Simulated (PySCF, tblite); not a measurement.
# C₄H₁₁N₃: a rotation path, then NMR shifts on frames, part 2 of 2

tblite 0.8.0 and PySCF 2.14.0. Atoms count from 0. The steps go on from the part before.

## 5. Shielding tensors: image 4, PBE0/pcSseg-1

Job settings and geometry (Å):

```
{"job": {"kind": "nmr", "xc": "PBE0", "basis": "pcSseg-1", "pop": false}, "charge": 0, "multiplicity": 1}
N      0.567400     2.205900     1.119500
C     -0.004500     1.090500     1.079600
C     -0.151300     0.367800    -0.221100
C      1.138500    -0.476700    -0.515900
N      2.206300    -0.425600     0.457900
C     -1.393800    -0.528700    -0.204900
N     -1.579600    -1.153300    -1.503400
H      0.666000     2.628100     2.040100
H     -0.390600     0.551900     1.960100
H     -0.255900     1.118300    -1.009100
H      0.833900    -1.518800    -0.625400
H      1.564800    -0.148000    -1.464400
H      1.888600    -0.741100     1.368400
H      2.551300     0.523200     0.557800
H     -2.266400     0.068900     0.117100
H     -1.249600    -1.330400     0.527200
H     -1.756000    -0.447700    -2.211100
H     -2.378100    -1.778000    -1.483900
```

Method: GIAO PBE0/pcSseg-1 NMR shielding, non-relativistic, gas phase.

Standard output:

```text
coarse grid: 14352 points
cycle   1  E = -322.7337643210  dE =  7.590e-01  |g| = 5.538e-01  |ddm| = 3.669e+00
cycle   2  E = -322.6842851408  dE =  4.948e-02  |g| = 7.498e-01  |ddm| = 1.272e+00
cycle   3  E = -322.8017772509  dE = -1.175e-01  |g| = 1.288e-01  |ddm| = 7.488e-01
cycle   4  E = -322.8050148075  dE = -3.238e-03  |g| = 5.266e-02  |ddm| = 1.330e-01
cycle   5  E = -322.8056144995  dE = -5.997e-04  |g| = 8.163e-03  |ddm| = 4.762e-02
cycle   6  E = -322.8056262005  dE = -1.170e-05  |g| = 3.433e-03  |ddm| = 9.867e-03
cycle   7  E = -322.8056287689  dE = -2.568e-06  |g| = 4.906e-04  |ddm| = 3.697e-03
final grid: 136904 points
cycle   8  E = -322.8409735191  dE = -4.513e-05  |g| = 9.864e-03  |ddm| = 4.472e-02
cycle   9  E = -322.8409663271  dE =  7.192e-06  |g| = 1.156e-02  |ddm| = 1.855e-02
cycle  10  E = -322.8409963317  dE = -3.000e-05  |g| = 9.588e-04  |ddm| = 9.835e-03
cycle  11  E = -322.8409965009  dE = -1.692e-07  |g| = 4.392e-04  |ddm| = 1.041e-03
cycle  12  E = -322.8409965408  dE = -3.984e-08  |g| = 1.147e-04  |ddm| = 4.328e-04
cycle  13  E = -322.8409965435  dE = -2.717e-09  |g| = 3.215e-05  |ddm| = 1.257e-04
cycle  14  E = -322.8409965437  dE = -2.103e-10  |g| = 6.160e-06  |ddm| = 3.516e-05
converged SCF energy = -322.8409965437

GIAO shielding tensors (ppm)
atom      isotropic    diamagn.    paramagn.     s11        s22        s33       span
  0 N     -102.261     318.739    -421.000   -446.590    -88.222    228.030    674.620
  1 C        4.479     253.262    -248.783    -98.797     -8.315    120.548    219.345
  2 C      133.965     250.527    -116.562    116.464    127.552    157.878     41.414
  3 C      138.648     242.636    -103.989    119.239    139.906    156.798     37.559
  4 N      226.258     316.044     -89.787    201.860    214.429    262.483     60.623
  5 C      135.921     245.962    -110.040    122.157    135.845    149.762     27.605
  6 N      232.521     312.498     -79.977    191.000    243.461    263.102     72.102
  7 H       20.233      30.303     -10.070     12.077     23.392     25.230     13.152
  8 H       23.649      32.061      -8.412     21.717     23.822     25.409      3.693
  9 H       29.475      34.111      -4.636     26.532     28.912     32.981      6.449
 10 H       28.034      29.778      -1.743     22.070     30.034     31.998      9.928
 11 H       28.473      29.953      -1.480     22.891     28.872     33.655     10.764
 12 H       32.136      32.348      -0.211     25.324     30.423     40.663     15.339
 13 H       30.735      31.672      -0.937     24.683     28.234     39.287     14.604
 14 H       28.204      30.925      -2.721     22.850     27.909     33.854     11.003
 15 H       28.901      31.683      -2.782     25.549     27.857     33.298      7.749
 16 H       31.687      31.014       0.673     24.514     30.115     40.432     15.918
 17 H       30.912      29.136       1.776     23.323     27.827     41.585     18.262
```

Wall time 64 s (1 thread of Intel Xeon at 2.50GHz, shared host); peak memory 0.82 GiB.

This run: δ C1 182.4, C2 53.0, C5 51.0, C3 48.3, H7 11.48, H8 8.07 ppm.

## 6. Nuclear shieldings: image 6, PBE0/pcSseg-1

Job settings and geometry (Å):

```
{"job": {"kind": "nmr", "xc": "PBE0", "basis": "pcSseg-1", "pop": false}, "charge": 0, "multiplicity": 1}
N      0.497900     2.427500     0.918400
C      0.042300     1.261100     0.978200
C     -0.148900     0.452100    -0.264200
C      1.184300    -0.278800    -0.611900
N      1.957400    -0.786300     0.499800
C     -1.290700    -0.557800    -0.106600
N     -1.517000    -1.250300    -1.364000
H      0.644200     2.895100     1.810600
H     -0.203400     0.733300     1.914900
H     -0.374300     1.129200    -1.092300
H      0.929400    -1.120300    -1.259900
H      1.828500     0.413100    -1.156400
H      1.401800    -1.400900     1.084200
H      2.297700    -0.021100     1.072300
H     -2.188900    -0.035100     0.269000
H     -1.009200    -1.312700     0.635100
H     -1.813600    -0.595100    -2.080200
H     -2.246100    -1.946600    -1.258600
```

With the program's defaults for keys left out, this is: GIAO PBE0/pcSseg-1 NMR shielding, non-relativistic, gas phase.

Standard output:

```text
coarse grid: 14352 points
cycle   1  E = -322.7371674254  dE =  7.640e-01  |g| = 5.553e-01  |ddm| = 3.670e+00
cycle   2  E = -322.6859509033  dE =  5.122e-02  |g| = 7.563e-01  |ddm| = 1.334e+00
cycle   3  E = -322.8060698324  dE = -1.201e-01  |g| = 1.257e-01  |ddm| = 7.817e-01
cycle   4  E = -322.8091130625  dE = -3.043e-03  |g| = 5.322e-02  |ddm| = 1.289e-01
cycle   5  E = -322.8097262279  dE = -6.132e-04  |g| = 8.317e-03  |ddm| = 4.859e-02
cycle   6  E = -322.8097384431  dE = -1.222e-05  |g| = 3.520e-03  |ddm| = 1.060e-02
cycle   7  E = -322.8097411602  dE = -2.717e-06  |g| = 5.091e-04  |ddm| = 3.815e-03
final grid: 136904 points
cycle   8  E = -322.8450054035  dE = -4.310e-05  |g| = 9.693e-03  |ddm| = 3.223e-02
cycle   9  E = -322.8449978698  dE =  7.534e-06  |g| = 1.144e-02  |ddm| = 1.886e-02
cycle  10  E = -322.8450277494  dE = -2.988e-05  |g| = 7.334e-04  |ddm| = 9.981e-03
cycle  11  E = -322.8450278449  dE = -9.546e-08  |g| = 3.524e-04  |ddm| = 8.497e-04
cycle  12  E = -322.8450278697  dE = -2.483e-08  |g| = 1.173e-04  |ddm| = 3.527e-04
cycle  13  E = -322.8450278725  dE = -2.802e-09  |g| = 3.523e-05  |ddm| = 1.302e-04
cycle  14  E = -322.8450278728  dE = -2.563e-10  |g| = 6.358e-06  |ddm| = 3.531e-05
converged SCF energy = -322.8450278728

GIAO shielding tensors (ppm)
atom      isotropic    diamagn.    paramagn.     s11        s22        s33       span
  0 N     -102.653     317.696    -420.350   -454.483    -84.468    230.991    685.473
  1 C        4.240     252.954    -248.715   -100.471     -7.926    121.115    221.586
  2 C      132.908     249.722    -116.815    118.426    127.358    152.939     34.513
  3 C      140.781     243.759    -102.978    119.339    145.452    157.552     38.214
  4 N      244.288     317.758     -73.470    210.814    252.199    269.850     59.036
  5 C      142.443     246.149    -103.706    124.858    136.458    166.012     41.155
  6 N      232.357     312.441     -80.084    190.652    245.008    261.411     70.759
  7 H       20.316      29.982      -9.666     12.004     23.691     25.253     13.249
  8 H       23.484      32.123      -8.640     21.680     23.154     25.617      3.937
  9 H       29.870      34.074      -4.205     25.798     29.751     34.060      8.263
 10 H       27.492      29.489      -1.998     22.148     28.686     31.641      9.493
 11 H       28.738      30.265      -1.528     23.150     28.676     34.386     11.236
 12 H       31.290      33.010      -1.721     23.844     30.262     39.763     15.919
 13 H       31.211      31.990      -0.779     24.321     28.952     40.358     16.037
 14 H       28.358      30.973      -2.614     22.958     27.790     34.326     11.368
 15 H       28.810      31.918      -3.108     25.520     27.635     33.276      7.756
 16 H       31.708      30.945       0.763     24.395     29.935     40.793     16.398
 17 H       30.792      29.295       1.497     23.162     27.731     41.484     18.322
```

It took 62 s on 1 thread of Intel Xeon at 2.50GHz, shared host; peak memory 0.81 GiB.

This run: δ C1 182.7, C2 54.0, C3 46.1, C5 44.5, H7 11.40, H8 8.23 ppm.

## 7. Nuclear shieldings: image 8, PBE0/pcSseg-1

Job settings and geometry (Å):

```
{"job": {"kind": "nmr", "xc": "PBE0", "basis": "pcSseg-1", "pop": false}, "charge": 0, "multiplicity": 1}
N      0.049200     2.687900     0.808700
C      0.119700     1.441800     0.929300
C     -0.080100     0.554700    -0.254000
C      1.255700    -0.158000    -0.619800
N      1.688500    -1.220400     0.254200
C     -1.203100    -0.454200     0.025100
N     -1.313400    -1.406400    -1.067600
H      0.217700     3.227000     1.655800
H      0.337700     0.917800     1.873600
H     -0.359000     1.186200    -1.102100
H      1.143300    -0.589700    -1.615900
H      2.044100     0.599900    -0.658400
H      1.025800    -1.986300     0.218900
H      1.769300    -0.902000     1.213500
H     -2.133800     0.109500     0.212400
H     -0.976300    -1.020900     0.935300
H     -1.527300    -0.919000    -1.931700
H     -2.066600    -2.061600    -0.889000
```

With the program's defaults for keys left out, this is: GIAO PBE0/pcSseg-1 NMR shielding, non-relativistic, gas phase.

Standard output:

```text
coarse grid: 14352 points
cycle   1  E = -322.7423901972  dE =  7.630e-01  |g| = 5.497e-01  |ddm| = 3.658e+00
cycle   2  E = -322.6929447204  dE =  4.945e-02  |g| = 7.471e-01  |ddm| = 1.284e+00
cycle   3  E = -322.8101093479  dE = -1.172e-01  |g| = 1.244e-01  |ddm| = 7.370e-01
cycle   4  E = -322.8130701374  dE = -2.961e-03  |g| = 5.323e-02  |ddm| = 1.248e-01
cycle   5  E = -322.8136847052  dE = -6.146e-04  |g| = 8.554e-03  |ddm| = 4.715e-02
cycle   6  E = -322.8136978723  dE = -1.317e-05  |g| = 3.572e-03  |ddm| = 1.146e-02
cycle   7  E = -322.8137006953  dE = -2.823e-06  |g| = 4.981e-04  |ddm| = 3.868e-03
final grid: 136904 points
cycle   8  E = -322.8490612492  dE = -5.761e-05  |g| = 1.006e-02  |ddm| = 4.212e-02
cycle   9  E = -322.8490537100  dE =  7.539e-06  |g| = 1.175e-02  |ddm| = 1.905e-02
cycle  10  E = -322.8490849901  dE = -3.128e-05  |g| = 8.175e-04  |ddm| = 1.017e-02
cycle  11  E = -322.8490851117  dE = -1.216e-07  |g| = 3.665e-04  |ddm| = 9.684e-04
cycle  12  E = -322.8490851384  dE = -2.674e-08  |g| = 1.293e-04  |ddm| = 3.816e-04
cycle  13  E = -322.8490851418  dE = -3.345e-09  |g| = 4.570e-05  |ddm| = 1.404e-04
cycle  14  E = -322.8490851422  dE = -4.311e-10  |g| = 6.860e-06  |ddm| = 4.271e-05
converged SCF energy = -322.8490851422

GIAO shielding tensors (ppm)
atom      isotropic    diamagn.    paramagn.     s11        s22        s33       span
  0 N      -97.193     316.929    -414.121   -437.663    -80.904    226.989    664.652
  1 C        7.740     253.130    -245.390    -99.906     -3.639    126.764    226.670
  2 C      130.032     249.317    -119.285    118.081    127.401    144.615     26.534
  3 C      140.152     243.724    -103.572    111.141    144.305    165.009     53.867
  4 N      245.079     318.532     -73.453    211.893    248.118    275.226     63.334
  5 C      143.708     246.018    -102.309    124.090    136.203    170.832     46.742
  6 N      235.151     313.791     -78.640    196.671    244.140    264.641     67.970
  7 H       20.662      29.548      -8.886     12.867     24.217     24.903     12.036
  8 H       23.335      31.908      -8.573     21.489     22.326     26.190      4.701
  9 H       29.797      34.056      -4.259     26.722     28.456     34.213      7.492
 10 H       27.963      30.085      -2.122     23.694     27.404     32.792      9.098
 11 H       28.759      29.864      -1.105     23.119     28.958     34.200     11.082
 12 H       30.244      32.281      -2.036     22.659     29.496     38.578     15.919
 13 H       31.631      32.907      -1.276     24.767     28.808     41.319     16.551
 14 H       28.538      30.877      -2.339     23.003     28.087     34.523     11.520
 15 H       28.566      32.192      -3.626     25.950     27.182     32.566      6.616
 16 H       31.564      31.580      -0.016     24.239     29.686     40.766     16.527
 17 H       30.876      29.793       1.083     23.293     27.633     41.703     18.411
```

Run time: 57 s. Hardware: 1 thread of Intel Xeon at 2.50GHz, shared host; peak memory 0.81 GiB.

In short: δ C1 179.2, C2 56.9, C3 46.8, C5 43.2, H7 11.05, H8 8.38 ppm.

## 8. Comparing the runs: NMR shifts

Shifts (ppm) of some atoms, chosen among heavy atoms and hydrogens apart, with basis size and wall time:

| frame | C2 | C5 | C3 | H10 | H12 | N0 | N4 | functions | time |
| --- | --- | --- | --- | --- | --- | --- | --- | --- | --- |
| image 0 | 61.9 | 45.9 | 45.6 | 2.14 | 1.71 | 354.0 | 32.7 | 174 | 66 s |
| image 2 | 57.1 | 50.5 | 50.4 | 2.64 | 0.11 | 371.1 | 41.3 | 174 | 64 s |
| image 4 | 53.0 | 51.0 | 48.3 | 3.68 | -0.42 | 370.0 | 41.5 | 174 | 64 s |
| image 6 | 54.0 | 44.5 | 46.1 | 4.23 | 0.43 | 370.4 | 23.4 | 174 | 62 s |
| image 8 | 56.9 | 43.2 | 46.8 | 3.75 | 1.47 | 364.9 | 22.6 | 174 | 57 s |

## 9. Results

The summary covers parts 1 to 2.

```
                                       quantity                                                                   value
                                        barrier                                      0.205 eV (4.7 kcal/mol) at image 4
                          end to end (GFN2-xTB)                                                                0.086 eV
13C shifts against TMS (PBE0/pcSseg-1, image 0)                                             178.9, 61.9, 45.9, 45.6 ppm
 1H shifts against TMS (PBE0/pcSseg-1, image 0)  10.68, 8.03, 4.15, 3.51, 2.64, 2.14, 1.71, 1.48, 0.88, 0.08, -0.27 ppm
15N shifts against NH3 (PBE0/pcSseg-1, image 0)                                                   354.0, 34.1, 32.7 ppm
                       range of the shift of N4                                                        22.6 to 41.5 ppm
```

**Reading.** Along the band the dihedral turns by 144°, and the top (dihedral 0°) lies 4.7 kcal/mol above the start (GFN2-xTB, rough), so at room temperature this motion is fast. The top was not checked by a frequency run. Shifts at one fixed geometry are not the observed spectrum, which averages over the motion. In the first frame run (image 0): The widest tensor belongs to N0: span 627 ppm, with a paramagnetic part of -405 ppm. In ppm, N4 moves most: its shift spreads over 18.8 ppm, from 22.6 (image 8) to 41.5 (image 4).
